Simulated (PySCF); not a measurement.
# C6H8O: runs on many settings

Aim: see how C6H8O (`C=CCC(=O)C=C`) answers to the choice of functional, basis, grid and SCF options.

Programs: PySCF 2.14.0, with density-fitted response routines of our own. Each step states its level of theory. These are calculated values for one molecule, in the gas phase or a continuum, unless marked as measured. Atoms are numbered from 0 throughout.

## 1. The starting structure

15 atoms, charge 0, multiplicity 1; geometry from: GFN2-xTB.

Bonds of the start (Å): C0–C1 1.32, C1–C2 1.50, C2–C3 1.52, C3–O4 1.21, C3–C5 1.48, C5–C6 1.33, C0–H7 1.08, C0–H8 1.08, C1–H9 1.08, C2–H10 1.09, C2–H11 1.09, C5–H12 1.08, C6–H13 1.08, C6–H14 1.08.

## 2. TDDFT and polarisability: OPBE/def2-SVPD

What the job is given:

```
{"job": {"kind": "uv", "xc": "OPBE", "basis": "def2-SVPD", "nstates": 1, "ntriplets": 5, "tda": true, "scf": {"conv": 1e-07}}, "charge": 0, "multiplicity": 1}
C     -2.236387     0.359882     0.843793
C     -1.572714    -0.500217     0.093894
C     -0.688127    -0.120151    -1.053921
C      0.756855    -0.455776    -0.715496
O      1.379542    -1.311692    -1.298272
C      1.318147     0.344158     0.393796
C      2.580766     0.204527     0.777780
H     -2.199403     1.422160     0.662391
H     -2.856617     0.038983     1.662905
H     -1.628720    -1.561684     0.294984
H     -0.972384    -0.679700    -1.947358
H     -0.764428     0.951067    -1.250595
H      0.648615     1.043441     0.872892
H      3.221316    -0.504359     0.277681
H      3.009123     0.777352     1.582522
```

Level: TDA OPBE/def2-SVPD, vertical, gas phase, core orbitals frozen in the response.

Command:

```
$ OMP_NUM_THREADS=1 python probes_run.py task.json out
```

The driver reads the jobs from task.json and runs them one after another.

Standard output:

```text
final grid: 121432 points
cycle   1  E = -308.1222463237  dE =  7.077e-01  |g| = 8.380e-01  |ddm| = 6.201e+00
cycle   2  E = -307.2201273123  dE =  9.021e-01  |g| = 2.130e+00  |ddm| = 6.807e+00
cycle   3  E = -308.2406758271  dE = -1.021e+00  |g| = 3.903e-01  |ddm| = 6.000e+00
cycle   4  E = -308.2792411065  dE = -3.857e-02  |g| = 9.471e-02  |ddm| = 9.328e-01
cycle   5  E = -308.2808004119  dE = -1.559e-03  |g| = 5.180e-02  |ddm| = 2.587e-01
cycle   6  E = -308.2814638342  dE = -6.634e-04  |g| = 1.938e-02  |ddm| = 1.189e-01
cycle   7  E = -308.2815682576  dE = -1.044e-04  |g| = 5.105e-03  |ddm| = 3.871e-02
cycle   8  E = -308.2815748330  dE = -6.575e-06  |g| = 1.098e-03  |ddm| = 1.236e-02
cycle   9  E = -308.2815749920  dE = -1.591e-07  |g| = 7.512e-04  |ddm| = 3.105e-03
cycle  10  E = -308.2815751424  dE = -1.504e-07  |g| = 2.005e-04  |ddm| = 1.685e-03
cycle  11  E = -308.2815751528  dE = -1.037e-08  |g| = 5.384e-05  |ddm| = 5.262e-04
converged SCF energy = -308.2815751528

Static polarisability (au): isotropic 77.393, principal 55.495 78.746 97.937

Singlet excitations
state   eV       nm        f      main configurations
  1   3.1073    399.0   0.00751   H->L 0.99

Triplet excitations (Tamm-Dancoff, eV): 2.6829 3.5573 4.0222 4.5760 5.2738
```

It took 28 s on 1 thread of Arm Neoverse V2, shared host; peak memory 0.61 GiB.

The orbitals next to the gap, with their largest atomic shares:

```csv
orbital,eV,atoms
HOMO−3,-8.55,"C1 22 %, C2 16 %, C0 16 %"
HOMO−2,-7.20,"C5 26 %, C6 26 %, O4 16 %"
HOMO−1,-6.89,"C0 28 %, C1 27 %, C6 9 %"
HOMO,-5.66,"O4 57 %, C3 10 %, C2 10 %"
LUMO,-2.75,"C6 25 %, C3 22 %, O4 20 %"
LUMO+1,-0.84,"C1 34 %, C0 32 %, H7 5 %"
LUMO+2,0.17,"C0 14 %, C5 12 %, H11 12 %"
```

With each of the 1 states as a Gaussian band of 0.4 eV half-width at 1/e, the curve within the window shown has maxima at 399 nm (ε 300) L/(mol cm). Beyond the last state computed it falls off for lack of states. The curve at chosen wavelengths:

nm, ε (L/mol/cm) and a bar:
```
      364        173 ################
      369        203 ###################
      374        232 ######################
      380        261 #########################
      385        280 ###########################
      390        294 #############################
      395        302 ##############################
      400        304 ##############################
      406        299 #############################
      411        289 ############################
      416        275 ###########################
      421        258 #########################
      426        239 #######################
      432        214 ####################
      437        193 ##################
      442        172 ###############
      447        152 #############
      452        133 ###########
      458        112 #########
      463         96 #######
      468         82 #####
      473         70 ####
      478         59 ###
      484         48 ##
      489         40 #
      494         33
```

Leading natural transition orbitals of singlet state 1: the hole lies on O4 60 %; C2, C5 about 8 % each; C0, C3 about 6 % each; the particle on C3, C6 about 23 % each; O4 18 %; C5 12 %.

Further results of this job:

```csv
property,computed
dipole moment (D),2.63
polarisability (Å³),11.47
HOMO–LUMO gap (eV),2.91
−ε(HOMO) (eV),5.66
```

The fields below are evaluated on a grid from the run's orbitals.

Frontier orbitals at OPBE/def2-SVPD, with the share of their density that lies nearest to each atom:

```csv
orbital,energy (eV),lies on
HOMO,-5.66,"O4 60 %; C2, C5 about 8 % each; C0, C3 about 6 % each"
LUMO,-2.76,"C3, C6 about 23 % each; O4 19 %; C5 11 %"
```

ELF in a plane through or near 7 of the atoms.

Ten even steps from '0' (0.00) to '9' (1.00):
```
0000000000000000000000000000
0000000000000000000000000000
0000000000000000000000000000
0000000000000000000000000000
0000047510000000000000000000
0000699960036300012210000000
0000799970289710246642000000
0000389855599830365464100000
0000146138159610463255200000
0000267467425101467776310000
0001699734797445866776300000
0000487201532883686554100000
0000010002631882363111000000
0000000157774248993000000000
0000000157773019997000000000
0000000024663007997000000000
0000000001331002661000000000
0000000000000000000000000000
0000000000000000000000000000
0000000000000000000000000000
```
The map spans 11.7 Å across and 9.3 Å up, centred on the molecule. Atoms in the plane (x, y in Å): C0 (2.2, 0.9), C2 (0.7, -1.0), C3 (-0.7, -0.9), C5 (-1.3, 0.4), C6 (-2.6, 0.6), H10 (1.0, -2.1), H14 (-3.0, 1.6).

log10 of the density (e/Å³) in the same plane.

Ten even steps from ' ' (-4.0) to '@' (1.2):
```
                                                        
                                                        
            ....                                        
        ..::::::::..........  ......::::::....          
      ..::--====--::::::::::::::::----------::..        
    ..::==++****++==========----====++++++==--::..      
    ..--==**####**++++****++====++****##**++==--::      
    ::--++**##%%##########**++++++##%%%%##**==--::..    
    ::--==**##%%%%%%%%%%##**++++**##%%%%##**==--::      
    ::--++**##%%%%%%@@%%##**++****########++==--::      
    ::--==********####%%##############****++==::..      
    ..::==++++++++**##%%@@%%##%%%%####**++==--::        
    ..::----====++**##%%%%%%%%%%%%##**++==--::..        
      ....::--==++##%%%%##**####%%##++==--::..          
        ....::==++######**++**####**++--::..            
          ..::--==++****++====++++++==--..              
            ..::--========----====----::..              
              ..::::----::::::::::::....                
                  ................                      
                                                        
```
The map spans 11.7 Å across and 9.3 Å up, centred on the molecule. Atoms in the plane (x, y in Å): C0 (2.2, 0.9), C2 (0.7, -1.0), C3 (-0.7, -0.9), C5 (-1.3, 0.4), C6 (-2.6, 0.6), H10 (1.0, -2.1), H14 (-3.0, 1.6).

On the surface of density 0.002 e/bohr³ the electrostatic potential runs from -1.60 V near O4 to 1.05 V near H11.

## 3. Indirect couplings: OPBE/cc-pVDZ

Same as in step 2 but for these lines:

```diff
@@ -1,2 +1,2 @@
-{"job": {"kind": "uv", "xc": "OPBE", "basis": "def2-SVPD", "nstates": 1, "ntriplets": 5, "tda": true, "scf": {"conv": 1e-07}}, "charge": 0, "multiplicity": 1}
+{"job": {"kind": "j", "xc": "OPBE", "basis": "cc-pVDZ", "scf": {"conv": 1e-08, "aux": "def2-qzvpp-jkfit"}}, "charge": 0, "multiplicity": 1}
 C     -2.236387     0.359882     0.843793
```

Level: OPBE/cc-pVDZ indirect spin-spin coupling, non-relativistic, gas phase.

Standard output:

```text
final grid: 121432 points
cycle   1  E = -308.3470521607  dE =  7.954e-01  |g| = 8.576e-01  |ddm| = 7.593e+00
cycle   2  E = -307.4484370108  dE =  8.986e-01  |g| = 2.130e+00  |ddm| = 4.354e+00
cycle   3  E = -308.4678333669  dE = -1.019e+00  |g| = 4.032e-01  |ddm| = 3.391e+00
cycle   4  E = -308.5096468738  dE = -4.181e-02  |g| = 8.938e-02  |ddm| = 7.811e-01
cycle   5  E = -308.5111083164  dE = -1.461e-03  |g| = 4.542e-02  |ddm| = 1.793e-01
cycle   6  E = -308.5115640606  dE = -4.557e-04  |g| = 2.084e-02  |ddm| = 9.108e-02
cycle   7  E = -308.5116869377  dE = -1.229e-04  |g| = 5.493e-03  |ddm| = 3.243e-02
cycle   8  E = -308.5116946655  dE = -7.728e-06  |g| = 1.002e-03  |ddm| = 9.262e-03
cycle   9  E = -308.5116948097  dE = -1.443e-07  |g| = 6.356e-04  |ddm| = 2.020e-03
cycle  10  E = -308.5116949056  dE = -9.588e-08  |g| = 2.560e-04  |ddm| = 1.163e-03
cycle  11  E = -308.5116949234  dE = -1.779e-08  |g| = 5.679e-05  |ddm| = 4.204e-04
cycle  12  E = -308.5116949241  dE = -7.260e-10  |g| = 1.154e-05  |ddm| = 9.859e-05
converged SCF energy = -308.5116949241

Indirect spin-spin couplings (Hz)
  i      j    bonds     total        FC       PSO       DSO        SD
  0 C    1 C    1     77.797    85.985    -8.344     0.157         -
  0 C    2 C    2     -1.411    -1.033    -0.342    -0.036         -
  0 C    3 C    3      3.558     3.548     0.029    -0.019         -
  0 C    5 C    4      0.163     0.158    -0.010     0.015         -
  0 C    7 H    1    143.747   142.939     0.133     0.674         -
  0 C    8 H    1    145.967   145.190     0.151     0.627         -
  0 C    9 H    2     -0.444     1.276    -1.188    -0.532         -
  0 C   10 H    3      6.143     6.376     0.178    -0.411         -
  0 C   11 H    3      5.442     5.754    -0.348     0.036         -
  1 C    2 C    1     46.585    47.676    -1.327     0.237         -
  1 C    3 C    2     -4.601    -4.496    -0.189     0.084         -
  1 C    4 O    3     -1.089    -0.996    -0.118     0.026         -
  1 C    5 C    3      0.202     0.163    -0.007     0.046         -
  1 C    7 H    2     -2.233    -0.379    -1.355    -0.499         -
  1 C    8 H    2     -0.754     1.033    -1.261    -0.526         -
  1 C    9 H    1    142.979   142.200    -0.129     0.907         -
  1 C   10 H    2     -5.787    -5.706    -0.003    -0.078         -
  1 C   11 H    2     -4.375    -4.092    -0.184    -0.100         -
  1 C   12 H    4      0.235     0.061    -0.108     0.282         -
  2 C    3 C    1     46.745    48.055    -1.610     0.300         -
  2 C    4 O    2     -0.903    -2.589     1.659     0.027         -
  2 C    5 C    2     13.748    13.799    -0.086     0.035         -
  2 C    6 C    3      2.170     1.971     0.273    -0.073         -
  2 C    7 H    3      4.735     4.854    -0.149     0.029         -
  2 C    8 H    3      7.386     7.645     0.200    -0.459         -
  2 C    9 H    2      4.038     4.254    -0.043    -0.173         -
  2 C   10 H    1    140.719   139.262     0.495     0.962         -
  2 C   11 H    1    132.216   130.615     0.602     0.998         -
  2 C   12 H    3     -0.259    -0.349    -0.114     0.204         -
  2 C   14 H    4      0.672     0.690     0.266    -0.284         -
  3 C    4 O    1     15.192    -1.111    16.407    -0.103         -
  3 C    5 C    1     63.849    65.547    -2.008     0.309         -
  3 C    6 C    2     -0.959    -1.607     0.653    -0.006         -
  3 C    7 H    4     -1.375    -1.336     0.001    -0.041         -
  3 C    8 H    4     -1.384    -1.315     0.129    -0.198         -
  3 C    9 H    3      1.571     1.441    -0.028     0.158         -
  3 C   10 H    2     -5.974    -5.679    -0.358     0.063         -
  3 C   11 H    2     -2.304    -2.237    -0.205     0.137         -
  3 C   12 H    2      3.774     4.215    -0.433    -0.008         -
  3 C   13 H    3      4.331     4.380    -0.113     0.064         -
  3 C   14 H    3      7.851     7.943     0.318    -0.410         -
  4 O    5 C    2     -1.885    -1.280    -0.637     0.032         -
  4 O    6 C    3     -2.799    -1.921    -0.887     0.009         -
  4 O   10 H    3     -0.303    -0.937     0.643    -0.009         -
  4 O   11 H    3     -1.303    -1.881     0.327     0.251         -
  4 O   12 H    3     -0.720    -1.232     0.182     0.330         -
  4 O   13 H    4      0.454     0.785    -0.186    -0.145         -
  4 O   14 H    4      0.422     0.733    -0.527     0.216         -
  5 C    6 C    1     77.172    85.566    -8.561     0.167         -
  5 C    7 H    5      0.292     0.283    -0.077     0.085         -
  5 C    9 H    4     -0.155    -0.182     0.079    -0.052         -
  5 C   10 H    3      1.939     2.090     0.250    -0.401         -
  5 C   11 H    3     -0.371    -0.439    -0.080     0.148         -
  5 C   12 H    1    140.401   139.631    -0.219     0.988         -
  5 C   13 H    2     -2.847    -0.840    -1.579    -0.429         -
  5 C   14 H    2     -0.351     1.475    -1.322    -0.504         -
  6 C   10 H    4      0.949     1.054     0.257    -0.362         -
  6 C   12 H    2     -2.462    -0.684    -1.261    -0.516         -
  6 C   13 H    1    148.931   148.631    -0.364     0.664         -
  6 C   14 H    1    148.153   147.834    -0.283     0.602         -
  7 H    8 H    2     -2.744    -1.949     2.665    -3.460         -
  7 H    9 H    3     10.426    12.001     1.703    -3.277         -
  7 H   10 H    4     -2.529    -2.128     0.853    -1.254         -
  7 H   11 H    4     -0.259    -0.757    -1.146     1.644         -
  7 H   12 H    6      0.484    -0.008    -1.064     1.556         -
  7 H   13 H    7     -0.190     0.060     0.536    -0.787         -
  8 H    9 H    3      6.113     6.564     0.209    -0.660         -
  8 H   10 H    4     -2.277    -1.742     1.102    -1.637         -
  8 H   11 H    4     -0.965    -0.346     1.025    -1.644         -
  8 H   13 H    7     -0.229     0.021     0.530    -0.780         -
  9 H   10 H    3      2.648     2.603     0.342    -0.297         -
  9 H   11 H    3      6.352     7.330     1.815    -2.793         -
  9 H   13 H    6     -0.199    -0.025     0.391    -0.565         -
  9 H   14 H    6     -0.259    -0.021     0.509    -0.747         -
 10 H   11 H    2    -11.757   -11.416     1.770    -2.110         -
 10 H   12 H    4     -0.246     0.219     1.163    -1.628         -
 10 H   13 H    5     -0.331     0.015     0.754    -1.100         -
 11 H   12 H    4      0.227    -0.284    -0.861     1.372         -
 11 H   13 H    5     -0.444    -0.127     0.730    -1.047         -
 11 H   14 H    5     -0.360    -0.112     0.575    -0.823         -
 12 H   13 H    3     10.828    12.420     1.583    -3.175         -
 12 H   14 H    3      6.550     6.993     0.228    -0.671         -
 13 H   14 H    2     -2.254    -1.352     2.614    -3.517         -
```

It took 16 s on 1 thread of Arm Neoverse V2, shared host; peak memory 0.5 GiB.

This basis has no tight s functions, so the Fermi-contact terms are rough.

Couplings of 1 Hz or more, nine at most for each number of bonds, with means over like pairs (isotopes 13C, 1H, 17O):

```csv
pair,bonds,J (Hz),Fermi contact (Hz),dihedral (°)
C6–H13,1,148.9,148.6,–
C6–H14,1,148.2,147.8,–
C0–H8,1,146.0,145.2,–
C0–H7,1,143.7,142.9,–
C1–H9,1,143.0,142.2,–
C5–H12,1,140.4,139.6,–
C2–H10,1,136.5,134.9,–
C0–C1,1,77.8,86.0,–
C5–C6,1,77.2,85.6,–
C2–C5,2,13.7,13.8,–
H10–H11,2,-11.8,-11.4,–
C1–H10,2,-5.1,-4.9,–
C1–C3,2,-4.6,-4.5,–
C3–H10,2,-4.1,-4.0,–
C2–H9,2,4.0,4.3,–
C3–H12,2,3.8,4.2,–
C5–H13,2,-2.8,-0.8,–
H7–H8,2,-2.7,-1.9,–
H12–H13,3,10.8,12.4,180
H7–H9,3,10.4,12.0,-180
C3–H14,3,7.9,7.9,180
C2–H8,3,7.4,7.6,-180
H12–H14,3,6.5,7.0,0
H8–H9,3,6.1,6.6,-1
C0–H10,3,5.8,6.1,–
C2–H7,3,4.7,4.9,1
H9–H10,3,4.5,5.0,–
H8–H10,4,-1.6,-1.0,–
H7–H10,4,-1.4,-1.4,–
C3–H8,4,-1.4,-1.3,–
C3–H7,4,-1.4,-1.3,–
```

The spin-dipole term was not solved, so all couplings lack that part.

The response was solved for the nuclei of C, H alone, so couplings that need other nuclei can be missing.

Quadrupole couplings from the field gradients of the same density:

```csv
atom,isotope,eQq/h (MHz),η
O4,17O,10.7,0.29
```

## 4. NMR shieldings: wB97X/pcseg-1

Same as in step 3 but for these lines:

```diff
@@ -1,2 +1,2 @@
-{"job": {"kind": "j", "xc": "OPBE", "basis": "cc-pVDZ", "scf": {"conv": 1e-08, "aux": "def2-qzvpp-jkfit"}}, "charge": 0, "multiplicity": 1}
+{"job": {"kind": "nmr", "xc": "wB97X", "basis": "pcseg-1", "pop": true}, "charge": 0, "multiplicity": 1}
 C     -2.236387     0.359882     0.843793
```

With the program's defaults for keys left out, this is: GIAO wB97X/pcseg-1 NMR shielding, non-relativistic, gas phase.

Standard output:

```text
coarse grid: 12568 points
cycle   1  E = -308.2814364447  dE =  1.275e+00  |g| = 7.937e-01  |ddm| = 3.820e+00
cycle   2  E = -308.1708968732  dE =  1.105e-01  |g| = 1.176e+00  |ddm| = 1.954e+00
cycle   3  E = -308.4218735960  dE = -2.510e-01  |g| = 5.130e-02  |ddm| = 1.193e+00
cycle   4  E = -308.4227320209  dE = -8.584e-04  |g| = 3.065e-02  |ddm| = 8.922e-02
cycle   5  E = -308.4229973913  dE = -2.654e-04  |g| = 8.633e-03  |ddm| = 4.374e-02
cycle   6  E = -308.4230242980  dE = -2.691e-05  |g| = 2.998e-03  |ddm| = 1.904e-02
cycle   7  E = -308.4230282985  dE = -4.000e-06  |g| = 1.252e-03  |ddm| = 6.840e-03
final grid: 121432 points
cycle   8  E = -308.4819577092  dE = -7.958e-05  |g| = 4.412e-03  |ddm| = 3.165e-02
cycle   9  E = -308.4819593277  dE = -1.618e-06  |g| = 4.342e-03  |ddm| = 9.765e-03
cycle  10  E = -308.4819627931  dE = -3.465e-06  |g| = 1.040e-03  |ddm| = 3.566e-03
cycle  11  E = -308.4819630491  dE = -2.560e-07  |g| = 3.091e-04  |ddm| = 2.038e-03
cycle  12  E = -308.4819630816  dE = -3.254e-08  |g| = 6.752e-05  |ddm| = 4.862e-04
cycle  13  E = -308.4819630852  dE = -3.564e-09  |g| = 1.600e-05  |ddm| = 3.381e-04
cycle  14  E = -308.4819630853  dE = -1.243e-10  |g| = 7.860e-06  |ddm| = 4.142e-05
converged SCF energy = -308.4819630853

GIAO shielding tensors (ppm)
atom      isotropic    diamagn.    paramagn.     s11        s22        s33       span
  0 C       72.800     254.926    -182.126    -38.638     87.837    169.199    207.837
  1 C       58.839     256.749    -197.910    -62.550     64.817    174.249    236.799
  2 C      143.200     250.816    -107.616    124.235    139.659    165.705     41.470
  3 C       -3.355     250.095    -253.451    -86.184    -35.668    111.787    197.971
  4 O     -246.829     400.596    -647.426   -789.379   -334.974    383.865   1173.244
  5 C       61.075     260.087    -199.012    -57.410     77.074    163.563    220.973
  6 C       62.648     253.379    -190.731    -55.814     53.397    190.361    246.176
  7 H       26.179      31.811      -5.632     22.521     26.294     29.721      7.199
  8 H       26.344      29.245      -2.901     23.449     25.738     29.845      6.396
  9 H       25.929      31.769      -5.840     23.449     25.882     28.457      5.008
 10 H       28.797      30.894      -2.097     26.113     27.804     32.473      6.360
 11 H       28.932      32.221      -3.289     27.502     28.277     31.016      3.514
 12 H       25.209      34.343      -9.134     20.366     23.797     31.465     11.098
 13 H       24.990      30.731      -5.741     22.046     24.183     28.741      6.696
 14 H       25.872      29.390      -3.518     23.075     25.587     28.955      5.881
```

Wall time 17 s (1 thread of Arm Neoverse V2, shared host); peak memory 0.76 GiB.

Shifts follow as δ = σ(reference) − σ, with reference shieldings (ppm) from runs at the same level and on the same kind of geometry: 1H TMS 31.97, 13C TMS 199.4, 17O H2O 340.9. The references are single molecules in the gas phase, so shifts against H2O, NH3, PH3, H3PO4 or CFCl3 are not on the usual liquid scales and can be off by tens of ppm. Atoms listed in one row are averaged.

```csv
atoms,environment,σ (ppm),δ (ppm)
C3,ketone carbonyl carbon,-3.4,202.8
C1,alkene CH,58.8,140.6
C5,α carbon of a C=C–C=O unit,61.1,138.3
C6,β carbon of a C=C–C=O unit,62.6,136.8
C0,terminal =CH2 carbon,72.8,126.6
C2,sp3 CH2 α to a carbonyl,143.2,56.2
H13,hydrogen on a β carbon of a C=C–C=O unit,24.99,6.98
H12,hydrogen on an α carbon of a C=C–C=O unit,25.21,6.76
H14,hydrogen on a β carbon of a C=C–C=O unit,25.87,6.10
H9,hydrogen on an alkene CH,25.93,6.04
H7,hydrogen on a terminal =CH2 carbon,26.18,5.79
H8,hydrogen on a terminal =CH2 carbon,26.34,5.63
"H10, H11",hydrogen on an sp3 CH2 α to a carbonyl,28.86,3.10
O4,ketone oxygen,-246.8,587.7
```

The run also stored atomic charges by several schemes (e):

```csv
atoms,Mulliken,IAO,Hirshfeld,ESP fit
C0,-0.12,-0.31,-0.09,-0.55
C1,-0.24,-0.12,-0.03,0.03
C2,-0.12,-0.31,-0.07,-0.33
C3,0.18,0.39,0.17,0.65
O4,-0.32,-0.42,-0.24,-0.50
C5,-0.23,-0.21,-0.07,-0.36
C6,-0.05,-0.23,-0.05,-0.24
```

Mayer bond orders: C0–C1 1.98, C1–C2 1.02, C2–C3 1.00, C3–O4 2.07, C3–C5 0.95, C5–C6 1.96.

(Part 1 of 2 ends here.)
